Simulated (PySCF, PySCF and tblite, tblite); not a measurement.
# C6H11NS: conformers and averaged spectra, part 3 of 4

PySCF and tblite. Atoms count from 0. Earlier steps stand in the parts before.

## Step 9: Shieldings, conformer 4: PBE0/pcSseg-1

Job settings and geometry (Å):

```
{"job": {"xc": "PBE0", "basis": "pcSseg-1", "kind": "nmr", "pop": false}, "charge": 0, "multiplicity": 1}
N      2.418067     0.270770     1.003629
C      2.007376    -0.213803    -0.310668
C      0.506231    -0.331130    -0.352822
C     -0.078199    -1.512692    -0.514006
S     -1.796378    -1.829909    -0.605185
C     -2.443296    -0.126078    -0.619605
C     -1.661624     0.756860     0.335869
C     -0.232018     0.961288    -0.154203
H      2.156882    -0.404149     1.715548
H      3.425279     0.384071     1.038000
H      2.330392     0.533249    -1.044292
H      2.462170    -1.180093    -0.583218
H      0.489530    -2.424051    -0.620049
H     -3.490546    -0.209160    -0.330810
H     -2.380732     0.244952    -1.643189
H     -1.648546     0.293638     1.324776
H     -2.163272     1.723826     0.419689
H      0.330498     1.553592     0.570369
H     -0.241619     1.518068    -1.097640
```

Standard output:

```text
coarse grid: 16024 points
cycle   1  E = -687.5512053644  dE =  1.051e+00  |g| = 4.245e-01  |ddm| = 4.031e+00
cycle   2  E = -687.5391315254  dE =  1.207e-02  |g| = 4.969e-01  |ddm| = 8.797e-01
cycle   3  E = -687.5963150316  dE = -5.718e-02  |g| = 8.215e-02  |ddm| = 5.413e-01
cycle   4  E = -687.5976528308  dE = -1.338e-03  |g| = 4.239e-02  |ddm| = 1.424e-01
cycle   5  E = -687.5980831538  dE = -4.303e-04  |g| = 1.039e-02  |ddm| = 4.639e-02
cycle   6  E = -687.5981072441  dE = -2.409e-05  |g| = 2.697e-03  |ddm| = 1.273e-02
cycle   7  E = -687.5981087586  dE = -1.515e-06  |g| = 5.692e-04  |ddm| = 2.979e-03
final grid: 149080 points
cycle   8  E = -687.6474509508  dE = -4.522e-05  |g| = 1.025e-02  |ddm| = 3.782e-02
cycle   9  E = -687.6474292530  dE =  2.170e-05  |g| = 1.374e-02  |ddm| = 2.333e-02
cycle  10  E = -687.6474766685  dE = -4.742e-05  |g| = 1.600e-03  |ddm| = 1.577e-02
cycle  11  E = -687.6474772896  dE = -6.211e-07  |g| = 4.325e-04  |ddm| = 2.006e-03
cycle  12  E = -687.6474773325  dE = -4.288e-08  |g| = 1.120e-04  |ddm| = 4.769e-04
cycle  13  E = -687.6474773353  dE = -2.731e-09  |g| = 3.729e-05  |ddm| = 1.413e-04
cycle  14  E = -687.6474773356  dE = -3.299e-10  |g| = 6.715e-06  |ddm| = 4.181e-05
converged SCF energy = -687.6474773356

GIAO shielding tensors (ppm)
atom      isotropic    diamagn.    paramagn.     s11        s22        s33       span
  0 N      226.422     313.414     -86.992    181.945    243.963    253.358     71.414
  1 C      131.844     242.905    -111.062    116.389    134.160    144.982     28.592
  2 C       48.386     259.027    -210.641    -55.027     37.995    162.192    217.219
  3 C       62.232     254.868    -192.636    -35.223     80.391    141.528    176.751
  4 S      490.182    1054.963    -564.782    323.007    512.268    635.270    312.263
  5 C      153.783     250.337     -96.554    144.757    155.807    160.785     16.029
  6 C      161.053     246.724     -85.671    148.434    161.533    173.191     24.758
  7 C      159.643     246.259     -86.616    146.521    161.997    170.411     23.890
  8 H       31.702      31.313       0.389     25.158     30.534     39.415     14.257
  9 H       30.953      28.579       2.374     23.654     27.352     41.852     18.198
 10 H       28.426      29.283      -0.857     24.907     27.598     32.772      7.865
 11 H       28.112      30.241      -2.129     23.185     28.383     32.769      9.584
 12 H       25.729      31.956      -6.227     22.380     26.776     28.032      5.652
 13 H       29.065      28.941       0.123     23.806     26.994     36.393     12.587
 14 H       28.763      30.012      -1.249     23.860     27.098     35.330     11.470
 15 H       30.080      30.554      -0.474     26.622     28.198     35.421      8.799
 16 H       29.590      29.440       0.150     24.293     27.987     36.490     12.197
 17 H       28.312      30.295      -1.983     22.563     28.221     34.151     11.587
 18 H       29.857      30.737      -0.881     25.575     28.086     35.909     10.335
```

It took 33 s on 1 thread of Arm Neoverse V2, shared host; peak memory 0.88 GiB.

This run: HOMO -5.81 eV, LUMO 0.39 eV; dipole 1.33 D.

## Step 10: Shieldings, conformer 5: PBE0/pcSseg-1

Job settings and geometry (Å):

```
{"job": {"xc": "PBE0", "basis": "pcSseg-1", "kind": "nmr", "pop": false}, "charge": 0, "multiplicity": 1}
N      2.383450     1.132605     0.215038
C      2.021021    -0.206908    -0.238446
C      0.534907    -0.265073    -0.476200
C      0.058059    -0.481193    -1.697234
S     -1.623354    -0.510052    -2.180187
C     -2.399497     0.124777    -0.658932
C     -1.754019    -0.491811     0.567923
C     -0.316133    -0.010175     0.735065
H      2.171589     1.809883    -0.510977
H      3.378994     1.181971     0.402475
H      2.554232    -0.517124    -1.152515
H      2.291019    -0.902551     0.563657
H      0.705948    -0.677751    -2.537406
H     -3.454343    -0.136029    -0.736929
H     -2.295359     1.210183    -0.659127
H     -1.769245    -1.579764     0.470607
H     -2.335600    -0.221542     1.452534
H      0.139475    -0.511800     1.591513
H     -0.300949     1.061603     0.954105
```

Standard output:

```text
coarse grid: 16024 points
cycle   1  E = -687.5508016278  dE =  1.050e+00  |g| = 4.250e-01  |ddm| = 4.045e+00
cycle   2  E = -687.5390193664  dE =  1.178e-02  |g| = 4.962e-01  |ddm| = 9.005e-01
cycle   3  E = -687.5959564497  dE = -5.694e-02  |g| = 8.229e-02  |ddm| = 5.489e-01
cycle   4  E = -687.5972952783  dE = -1.339e-03  |g| = 4.277e-02  |ddm| = 1.434e-01
cycle   5  E = -687.5977344911  dE = -4.392e-04  |g| = 1.023e-02  |ddm| = 4.644e-02
cycle   6  E = -687.5977577584  dE = -2.327e-05  |g| = 2.730e-03  |ddm| = 1.267e-02
cycle   7  E = -687.5977593208  dE = -1.562e-06  |g| = 5.610e-04  |ddm| = 3.113e-03
final grid: 149080 points
cycle   8  E = -687.6467234500  dE = -4.108e-05  |g| = 1.013e-02  |ddm| = 3.843e-02
cycle   9  E = -687.6467018425  dE =  2.161e-05  |g| = 1.361e-02  |ddm| = 2.347e-02
cycle  10  E = -687.6467486571  dE = -4.681e-05  |g| = 1.600e-03  |ddm| = 1.574e-02
cycle  11  E = -687.6467492788  dE = -6.217e-07  |g| = 3.990e-04  |ddm| = 1.937e-03
cycle  12  E = -687.6467493151  dE = -3.626e-08  |g| = 1.150e-04  |ddm| = 4.619e-04
cycle  13  E = -687.6467493180  dE = -2.941e-09  |g| = 3.412e-05  |ddm| = 1.419e-04
cycle  14  E = -687.6467493183  dE = -2.724e-10  |g| = 6.480e-06  |ddm| = 3.892e-05
converged SCF energy = -687.6467493183

GIAO shielding tensors (ppm)
atom      isotropic    diamagn.    paramagn.     s11        s22        s33       span
  0 N      226.611     313.346     -86.736    180.855    242.816    256.162     75.308
  1 C      128.006     242.191    -114.185    114.159    126.770    143.089     28.930
  2 C       48.051     258.945    -210.894    -56.368     39.091    161.430    217.798
  3 C       62.445     254.536    -192.091    -34.387     79.546    142.175    176.562
  4 S      490.548    1054.793    -564.245    320.486    517.804    633.355    312.869
  5 C      154.440     249.723     -95.283    145.718    156.856    160.744     15.027
  6 C      161.349     247.009     -85.660    147.300    163.362    173.386     26.086
  7 C      155.848     245.030     -89.182    144.505    158.781    164.257     19.752
  8 H       31.686      31.004       0.682     25.266     30.655     39.137     13.871
  9 H       30.998      28.497       2.501     23.706     27.435     41.854     18.148
 10 H       28.051      30.214      -2.164     23.206     28.396     32.550      9.343
 11 H       28.392      29.451      -1.059     25.060     27.571     32.545      7.486
 12 H       25.724      31.847      -6.123     22.508     26.597     28.068      5.560
 13 H       29.113      28.724       0.389     23.875     27.027     36.437     12.562
 14 H       28.805      30.128      -1.323     24.172     27.162     35.081     10.909
 15 H       29.949      30.331      -0.382     26.381     27.941     35.524      9.143
 16 H       29.607      29.535       0.072     24.370     27.898     36.553     12.183
 17 H       29.647      30.898      -1.252     24.277     29.559     35.105     10.828
 18 H       28.885      30.537      -1.652     24.053     28.833     33.770      9.717
```

It took 33 s on 1 thread of Arm Neoverse V2, shared host; peak memory 0.89 GiB.

In short: HOMO -5.83 eV, LUMO 0.36 eV; dipole 1.29 D.

## Step 11: Shieldings, conformer 6: PBE0/pcSseg-1

Job settings and geometry (Å):

```
{"job": {"xc": "PBE0", "basis": "pcSseg-1", "kind": "nmr", "pop": false}, "charge": 0, "multiplicity": 1}
N      2.929172     0.321121     0.075720
C      1.867329    -0.665612     0.158930
C      0.493045    -0.042396     0.094935
C      0.340601     1.231136    -0.247636
S     -1.165132     2.103688    -0.415864
C     -2.355295     0.731252    -0.265800
C     -1.918579    -0.238644     0.815740
C     -0.644934    -0.975510     0.410255
H      3.831904    -0.139433     0.050993
H      2.909300     0.923913     0.891785
H      1.980822    -1.345532    -0.694713
H      1.922729    -1.285105     1.073961
H      1.189935     1.855339    -0.468556
H     -2.421858     0.238773    -1.236465
H     -3.312791     1.194648    -0.030783
H     -2.718088    -0.961794     0.994567
H     -1.744790     0.312154     1.742816
H     -0.848012    -1.602065    -0.465511
H     -0.345162    -1.646683     1.219748
```

Standard output:

```text
coarse grid: 16024 points
cycle   1  E = -687.5496605953  dE =  1.057e+00  |g| = 4.253e-01  |ddm| = 4.063e+00
cycle   2  E = -687.5419739053  dE =  7.687e-03  |g| = 4.822e-01  |ddm| = 9.728e-01
cycle   3  E = -687.5961959492  dE = -5.422e-02  |g| = 5.876e-02  |ddm| = 5.610e-01
cycle   4  E = -687.5969372328  dE = -7.413e-04  |g| = 2.314e-02  |ddm| = 1.168e-01
cycle   5  E = -687.5970573521  dE = -1.201e-04  |g| = 9.104e-03  |ddm| = 3.863e-02
cycle   6  E = -687.5970749116  dE = -1.756e-05  |g| = 3.370e-03  |ddm| = 1.099e-02
cycle   7  E = -687.5970774940  dE = -2.582e-06  |g| = 6.907e-04  |ddm| = 3.345e-03
final grid: 149080 points
cycle   8  E = -687.6460479437  dE = -3.789e-05  |g| = 1.056e-02  |ddm| = 3.834e-02
cycle   9  E = -687.6460231786  dE =  2.477e-05  |g| = 1.436e-02  |ddm| = 2.576e-02
cycle  10  E = -687.6460754118  dE = -5.223e-05  |g| = 1.652e-03  |ddm| = 1.696e-02
cycle  11  E = -687.6460760683  dE = -6.564e-07  |g| = 3.972e-04  |ddm| = 1.933e-03
cycle  12  E = -687.6460761036  dE = -3.534e-08  |g| = 1.083e-04  |ddm| = 4.761e-04
cycle  13  E = -687.6460761062  dE = -2.566e-09  |g| = 3.307e-05  |ddm| = 1.325e-04
cycle  14  E = -687.6460761064  dE = -2.647e-10  |g| = 5.540e-06  |ddm| = 3.726e-05
converged SCF energy = -687.6460761064

GIAO shielding tensors (ppm)
atom      isotropic    diamagn.    paramagn.     s11        s22        s33       span
  0 N      232.640     311.983     -79.344    197.847    238.636    261.436     63.589
  1 C      132.969     243.188    -110.219    112.307    132.059    154.542     42.235
  2 C       52.850     259.696    -206.846    -48.983     49.836    157.698    206.681
  3 C       64.940     254.632    -189.692    -33.031     69.256    158.594    191.625
  4 S      491.328    1055.287    -563.959    318.532    520.013    635.439    316.907
  5 C      153.500     250.474     -96.974    144.357    155.646    160.496     16.140
  6 C      161.304     246.865     -85.561    147.552    162.453    173.907     26.356
  7 C      155.648     245.816     -90.167    145.115    158.690    163.140     18.025
  8 H       30.703      27.697       3.006     23.136     27.520     41.453     18.317
  9 H       31.498      30.929       0.569     24.537     30.443     39.514     14.978
 10 H       28.072      29.297      -1.225     23.852     28.214     32.152      8.300
 11 H       28.259      30.349      -2.090     22.367     29.468     32.943     10.576
 12 H       25.201      32.124      -6.923     20.574     24.815     30.214      9.641
 13 H       28.674      30.370      -1.695     23.869     27.070     35.084     11.214
 14 H       29.060      29.124      -0.064     23.755     27.013     36.411     12.655
 15 H       29.666      29.102       0.564     24.464     27.952     36.583     12.119
 16 H       29.937      30.343      -0.406     26.717     27.846     35.247      8.531
 17 H       29.525      30.756      -1.231     25.586     27.814     35.174      9.588
 18 H       29.932      31.191      -1.259     25.048     29.443     35.306     10.258
```

It took 33 s on 1 thread of Arm Neoverse V2, shared host; peak memory 0.89 GiB.

Key values: HOMO -5.68 eV, LUMO 0.49 eV; dipole 2.81 D.

## Step 12: Shieldings, conformer 7: PBE0/pcSseg-1

Job settings and geometry (Å):

```
{"job": {"xc": "PBE0", "basis": "pcSseg-1", "kind": "nmr", "pop": false}, "charge": 0, "multiplicity": 1}
N      2.555665     0.262666     0.952510
C      2.002981     0.042964    -0.379319
C      0.507290     0.232868    -0.366372
C     -0.042610     1.246380    -1.025846
S     -1.740839     1.648459    -1.122690
C     -2.426360     0.475636     0.092075
C     -1.736171    -0.870903    -0.013127
C     -0.278272    -0.774746     0.428597
H      3.567582     0.204652     0.924708
H      2.223148    -0.448920     1.594529
H      2.460325     0.775899    -1.048393
H      2.227792    -0.965659    -0.775087
H      0.551073     1.939456    -1.599984
H     -3.489180     0.403951    -0.136260
H     -2.298889     0.910451     1.083757
H     -1.785616    -1.221348    -1.046459
H     -2.262058    -1.592477     0.616983
H      0.194362    -1.755576     0.323614
H     -0.240028    -0.504504     1.489302
```

Standard output:

```text
coarse grid: 16024 points
cycle   1  E = -687.5442802666  dE =  1.052e+00  |g| = 4.324e-01  |ddm| = 4.033e+00
cycle   2  E = -687.5337843471  dE =  1.050e-02  |g| = 4.989e-01  |ddm| = 9.373e-01
cycle   3  E = -687.5913641264  dE = -5.758e-02  |g| = 7.417e-02  |ddm| = 5.419e-01
cycle   4  E = -687.5924128100  dE = -1.049e-03  |g| = 3.992e-02  |ddm| = 1.426e-01
cycle   5  E = -687.5927956091  dE = -3.828e-04  |g| = 1.127e-02  |ddm| = 4.801e-02
cycle   6  E = -687.5928243032  dE = -2.869e-05  |g| = 2.770e-03  |ddm| = 1.237e-02
cycle   7  E = -687.5928259065  dE = -1.603e-06  |g| = 6.159e-04  |ddm| = 3.037e-03
final grid: 149080 points
cycle   8  E = -687.6425285830  dE = -5.317e-05  |g| = 1.070e-02  |ddm| = 4.231e-02
cycle   9  E = -687.6425054297  dE =  2.315e-05  |g| = 1.427e-02  |ddm| = 2.425e-02
cycle  10  E = -687.6425565956  dE = -5.117e-05  |g| = 1.687e-03  |ddm| = 1.620e-02
cycle  11  E = -687.6425572867  dE = -6.912e-07  |g| = 4.489e-04  |ddm| = 2.133e-03
cycle  12  E = -687.6425573322  dE = -4.541e-08  |g| = 1.239e-04  |ddm| = 4.743e-04
cycle  13  E = -687.6425573356  dE = -3.401e-09  |g| = 3.776e-05  |ddm| = 1.538e-04
cycle  14  E = -687.6425573359  dE = -3.395e-10  |g| = 6.264e-06  |ddm| = 4.368e-05
converged SCF energy = -687.6425573359

GIAO shielding tensors (ppm)
atom      isotropic    diamagn.    paramagn.     s11        s22        s33       span
  0 N      231.712     312.835     -81.122    199.040    242.584    253.513     54.473
  1 C      128.282     243.267    -114.985    118.207    124.160    142.478     24.271
  2 C       50.836     259.249    -208.413    -56.114     46.121    162.501    218.616
  3 C       61.639     254.495    -192.857    -34.526     77.915    141.527    176.054
  4 S      493.900    1054.844    -560.944    329.488    513.472    638.740    309.252
  5 C      154.651     249.941     -95.290    146.230    156.659    161.064     14.834
  6 C      161.845     246.322     -84.477    147.911    162.217    175.407     27.496
  7 C      157.262     246.837     -89.575    145.067    161.128    165.591     20.524
  8 H       31.035      28.418       2.617     23.666     27.639     41.800     18.134
  9 H       31.192      31.323      -0.131     23.309     31.847     38.420     15.112
 10 H       28.525      30.158      -1.633     24.433     29.038     32.104      7.671
 11 H       27.934      30.010      -2.076     23.315     27.817     32.669      9.354
 12 H       25.656      31.626      -5.970     22.143     26.614     28.211      6.068
 13 H       29.111      28.801       0.311     23.856     27.025     36.453     12.598
 14 H       28.691      30.124      -1.434     24.042     27.058     34.972     10.930
 15 H       29.948      30.244      -0.296     26.441     27.910     35.493      9.052
 16 H       29.624      29.366       0.258     24.430     27.977     36.465     12.035
 17 H       29.857      31.538      -1.682     24.658     29.688     35.225     10.567
 18 H       29.380      31.384      -2.005     24.989     28.904     34.246      9.257
```

It took 33 s on 1 thread of Arm Neoverse V2, shared host; peak memory 0.9 GiB.

Key values: HOMO -5.80 eV, LUMO 0.38 eV; dipole 2.70 D.

## Step 13: Shieldings, conformer 8: PBE0/pcSseg-1

Job settings and geometry (Å):

```
{"job": {"xc": "PBE0", "basis": "pcSseg-1", "kind": "nmr", "pop": false}, "charge": 0, "multiplicity": 1}
N      2.655291     0.038592    -0.860837
C      1.881815    -0.747001     0.095063
C      0.407168    -0.529528    -0.132967
C     -0.276302    -1.361168    -0.911192
S     -1.978946    -1.289766    -1.296263
C     -2.509412     0.078288    -0.213795
C     -1.456456     1.169029    -0.165790
C     -0.192711     0.678121     0.534338
H      2.455374     1.027491    -0.752078
H      3.648355    -0.096445    -0.706236
H      2.133933    -1.797029    -0.073708
H      2.117425    -0.501424     1.146562
H      0.197460    -2.198974    -1.396409
H     -2.697989    -0.334361     0.777869
H     -3.446240     0.440310    -0.635765
H     -1.861020     2.032885     0.367567
H     -1.211972     1.479265    -1.183962
H     -0.421974     0.437444     1.579142
H      0.546397     1.483524     0.546901
```

Standard output:

```text
coarse grid: 16024 points
cycle   1  E = -687.5433238173  dE =  1.053e+00  |g| = 4.351e-01  |ddm| = 4.029e+00
cycle   2  E = -687.5325350439  dE =  1.079e-02  |g| = 5.028e-01  |ddm| = 9.337e-01
cycle   3  E = -687.5909855249  dE = -5.845e-02  |g| = 7.180e-02  |ddm| = 5.464e-01
cycle   4  E = -687.5919672140  dE = -9.817e-04  |g| = 3.820e-02  |ddm| = 1.368e-01
cycle   5  E = -687.5923150661  dE = -3.479e-04  |g| = 1.171e-02  |ddm| = 4.789e-02
cycle   6  E = -687.5923462737  dE = -3.121e-05  |g| = 2.796e-03  |ddm| = 1.260e-02
cycle   7  E = -687.5923479085  dE = -1.635e-06  |g| = 6.401e-04  |ddm| = 2.982e-03
final grid: 149080 points
cycle   8  E = -687.6416167910  dE = -4.496e-05  |g| = 1.032e-02  |ddm| = 3.967e-02
cycle   9  E = -687.6415949327  dE =  2.186e-05  |g| = 1.381e-02  |ddm| = 2.309e-02
cycle  10  E = -687.6416427157  dE = -4.778e-05  |g| = 1.616e-03  |ddm| = 1.546e-02
cycle  11  E = -687.6416433452  dE = -6.294e-07  |g| = 4.378e-04  |ddm| = 1.989e-03
cycle  12  E = -687.6416433890  dE = -4.380e-08  |g| = 1.130e-04  |ddm| = 4.906e-04
cycle  13  E = -687.6416433917  dE = -2.792e-09  |g| = 3.573e-05  |ddm| = 1.343e-04
cycle  14  E = -687.6416433920  dE = -3.015e-10  |g| = 5.861e-06  |ddm| = 3.745e-05
converged SCF energy = -687.6416433920

GIAO shielding tensors (ppm)
atom      isotropic    diamagn.    paramagn.     s11        s22        s33       span
  0 N      230.393     312.804     -82.411    191.124    243.724    256.331     65.207
  1 C      132.154     243.407    -111.253    122.845    130.796    142.822     19.977
  2 C       51.276     258.599    -207.323    -55.745     46.834    162.739    218.485
  3 C       58.041     254.332    -196.291    -42.083     72.200    144.006    186.088
  4 S      489.145    1054.734    -565.589    323.668    509.412    634.355    310.687
  5 C      154.596     250.031     -95.435    146.121    156.470    161.197     15.075
  6 C      160.889     246.898     -86.009    149.146    160.714    172.806     23.659
  7 C      156.174     246.390     -90.216    146.143    159.415    162.964     16.822
  8 H       31.355      31.594      -0.239     23.896     31.725     38.444     14.548
  9 H       31.150      28.514       2.636     23.805     27.578     42.068     18.263
 10 H       28.463      29.999      -1.535     24.413     28.351     32.626      8.213
 11 H       28.111      30.385      -2.274     23.822     27.897     32.614      8.792
 12 H       25.515      31.363      -5.848     21.916     26.409     28.219      6.303
 13 H       28.793      30.084      -1.291     23.856     27.137     35.385     11.528
 14 H       29.064      28.776       0.288     23.837     26.995     36.361     12.524
 15 H       29.618      29.540       0.077     24.347     28.065     36.442     12.095
 16 H       29.930      30.436      -0.506     26.553     28.114     35.125      8.572
 17 H       29.551      31.019      -1.468     25.698     27.621     35.333      9.635
 18 H       29.624      31.979      -2.355     24.601     29.531     34.739     10.138
```

Run time: 33 s. Hardware: 1 thread of Arm Neoverse V2, shared host; peak memory 0.88 GiB.

Key values: HOMO -5.78 eV, LUMO 0.34 eV; dipole 2.88 D.

(Continued in part 4 of 4.)
